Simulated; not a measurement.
# CaCl2: the cost of one run

Computed with an electronic-structure code (DFT LDA, scalar-relativistic, plane waves, PAW, unless a step's input says otherwise).

The COD entry's cell or inner coordinates are ideal or old and differ from later refinements, so a difference from it is no clean test against experiment.

**1. The structure to begin with**

Symmetry: Pnnm, No. 58, orthorhombic system. Conventional cell: a = 6.023 Å, b = 6.307 Å, c = 4.047 Å, α = 90.00°, β = 90.00°, γ = 90.00°. Ca (site symmetry 2/m) has 6 Cl at 2.68 Å in its first shell of neighbours. Around Cl (site symmetry m) lie 3 Ca at 2.68 Å.

Structure file:

```
Ca Cl
1.0
     6.02337    0.00000    0.00000
     0.00000    6.30704    0.00000
     0.00000    0.00000    4.04693
Ca Cl
2 4
Direct
  0.00000 0.00000 0.00000
  0.50000 0.50000 0.50000
  0.25783 0.34598 0.00000
  0.74217 0.65402 0.00000
  0.75783 0.15402 0.50000
  0.24217 0.84598 0.50000
```

This cell was relaxed beforehand with the same method: volume 25.62 Å³/atom, gap on the mesh 5.18 eV.

**2. The cell as listed, for comparison**

Input file input.yaml:

```yaml
crystal:
  lattice:
    - [6.24, 0.0, 0.0]
    - [0.0, 6.43, 0.0]
    - [0.0, 0.0, 4.2]
  atoms:
    - { symbol: Ca, position: [0.0, 0.0, 0.0] }
    - { symbol: Ca, position: [0.5, 0.5, 0.5] }
    - { symbol: Cl, position: [0.275, 0.325, 0.0] }
    - { symbol: Cl, position: [0.725, 0.675, 0.0] }
    - { symbol: Cl, position: [0.775, 0.175, 0.5] }
    - { symbol: Cl, position: [0.225, 0.825, 0.5] }
basis:
  ecutwfc: 420
kpoints:
  mp_grid: { grid: [4, 4, 6] }
hamiltonian:
  xc: lda
scf:
  occupations: { method: gaussian, width: 0.02 }
output:
  forces: true
  stress: true
  eigenvalues: true
  populations: true
  write_density: true
  write_potential: true
  elf: true
  volumetric_format: npy
```

Started as:

```
dft run input.yaml --threads 1 --pin off --max-ram 2560MiB --backend cpu --events-out ev --progress --plain --runs-dir out
```

What time and memory should one allow on 1 thread of Arm Neoverse V1, shared host?

About 17 s, with a peak of 0.42 GiB.
